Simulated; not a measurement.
Write a Python script for the program's Python interface that makes an atomisation energy of FH2SeSn, SMILES [F][SnH][SeH]. Use (for the species named): MP2, def2-TZVP basis, multiplicity 2.

```xyz
5

F    -1.6118   -0.1927    1.3339
Sn   -0.9154   -0.0643   -0.4696
Se    1.1488    1.3984   -0.4577
H    -0.4157   -1.6640   -1.0057
H     1.8441    0.4488    0.5578
```

`fh2sesn_tae.py`:
```python
"""Atomisation energy of FH2SeSn at the given geometry."""

from collections import Counter

import dft as az

BASIS = "def2-TZVP"
LEVEL = "mp2"


def single_point(molecule, charge=0, unpaired=0):
    calc = (
        molecule.calculation()
        .basis(gaussian=BASIS)
        .correlation(LEVEL)
    )
    if charge:
        calc = calc.charge(charge)
    if unpaired:
        calc = calc.spin("collinear", total=unpaired)
    report = calc.run().report
    if report["published_state_doubts"]:
        print("  doubts:", report["published_state_doubts"])
    return report["free_energy_ev"]

GEOMETRY = """
F    -1.61180   -0.19270    1.33390
Sn   -0.91540   -0.06430   -0.46960
Se    1.14880    1.39840   -0.45770
H    -0.41570   -1.66400   -1.00570
H     1.84410    0.44880    0.55780
"""

geometry = az.Crystal.molecule()
for line in GEOMETRY.strip().splitlines():
    symbol, *xyz = line.split()
    geometry = geometry.atom(symbol, [float(v) for v in xyz])

# unpaired electrons of the ground-state atoms
unpaired = {"F": 1, "Sn": 2, "Se": 2, "H": 1}
counts = Counter(site.symbol for site in geometry.cartesian_sites)
atom_energy = {s: single_point(az.Crystal.molecule().atom(s, (0, 0, 0)), 0, unpaired[s]) for s in counts}
whole = single_point(geometry, 0, 1)
for s, e in atom_energy.items():
    print(f"{s:2s} x{counts[s]}  {e:14.5f} eV")
print(f"FH2SeSn: {whole:.5f} eV")
split = sum(counts[s] * e for s, e in atom_energy.items()) - whole
print(f"atomisation energy (no zero-point term): {23.060548 * split:.1f} kcal/mol, {split / sum(counts.values()):.3f} eV an atom")
```

```console
$ python fh2sesn_tae.py
F  x1     -2710.51497 eV
Sn x1     -5812.47581 eV
Se x1    -65308.43204 eV
H  x2       -13.60052 eV
FH2SeSn: -73870.62737 eV
atomisation energy (no zero-point term): 276.8 kcal/mol, 2.401 eV an atom
```

276.8 kcal/mol from the electronic energies, without the zero-point term.

Total energies depend on the basis set; only differences at equal settings carry meaning. The geometry is a force-field or estimated start, not a minimum of this method, and the basis set is short of its limit. All parts are taken at fixed geometry, without zero-point energy. def2 sets replace the cores of elements past krypton by effective core potentials. The run takes the species as open-shell (spin multiplicity 2), which needn't be its ground state. The spin-orbit lowering of heavy atoms is left out. Finished in 6.8 s on 1 thread of Arm Neoverse V2, on a shared host, peak memory 0.45 GiB.
